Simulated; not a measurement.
# GeSb: the cost of one run

Program: an electronic-structure code. Level of theory: DFT PBE+D3(BJ), scalar-relativistic, plane waves, PAW. These are calculated values, not measurements.

8 further runs of the same task are left out: 2 that didn't finish, 6 set aside as unsound or not needed.

## (1) The system as given

It takes space group P3m1 (No. 156, trigonal). Conventional cell: a = 4.046 Å, b = 4.046 Å, c = 19.834 Å, α = 90.00°, β = 90.00°, γ = 120.00°. Ge (site symmetry 3m) has 3 Ge at 2.43 Å as nearest neighbours. Around Sb (site symmetry 3m) lie 3 Sb at 2.86 Å.

Coordinates:

```
Ge Sb
1.0
     4.04577    0.00000    0.00000
    -2.02289    3.50374    0.00000
     0.00000    0.00000   19.83420
Ge Sb
2 2
Direct
  0.33333 0.66666 0.26138
  0.66667 0.33333 0.22688
  0.66667 0.33333 0.56641
  0.33333 0.66666 0.48322
```

## (2) Setting up the map

Atoms count from 1 in the order of the input.

The upper layer of a bilayer is slid over the lower one; relaxed at each slide: nothing; the origin of the map has Sb4 above Ge1; the distance between the facing planes is held at 4.40 Å.

First coordinate, slide of the upper layer along the first cell vector, from Sb4 above Ge1: 9 values from 0.000 to 0.889, periodic. Second coordinate, slide of the upper layer along the second cell vector, from Sb4 above Ge1: 9 values from 0.000 to 0.889, periodic.

Nothing else is relaxed. Points are written as (first, second).

The two vectors of the plane (Å): (4.046, 0.000, 0.000); (-2.023, 3.504, 0.000).

## (3) Point (2/9, 4/9) of the map's two axes

Input file input.yaml:

```yaml
crystal:
  lattice:
    - [4.0457706693, 0.0, 0.0]
    - [-2.0228853346, 3.5037401775, 0.0]
    - [0.0, 0.0, 19.8341998421]
  atoms:
    - { symbol: Ge, position: [0.3333333333, 0.6666666667, 0.2613798927] }
    - { symbol: Ge, position: [0.6666666667, 0.3333333333, 0.226880844] }
    - { symbol: Sb, position: [0.8888888889, 0.7777777778, 0.5664054982] }
    - { symbol: Sb, position: [0.5555555556, 1.1111111111, 0.4832189401] }
basis:
  ecutwfc: 420
kpoints:
  mp_grid: { grid: [9, 9, 1] }
hamiltonian:
  xc: pbe
  pseudopotentials: { kind: paw, paw: { folder: soft_1 } }
  dispersion: d3bj
scf:
  occupations: { method: gaussian, width: 0.1 }
output:
  forces: true
  eigenvalues: true
efield:
  axis: 3
  dipole_correction: true
  ramp_width: 0.04
```

On the command line:

```sh
dft run input.yaml --threads 1 --pin off --max-ram 3072MiB --backend cpu --events-out ev --progress --plain --runs-dir out
```

**Question.** How long does this run take on 1 thread of Arm Neoverse V1, shared host, and how much memory does it need?

About 19 s, with a peak of 0.51 GiB.
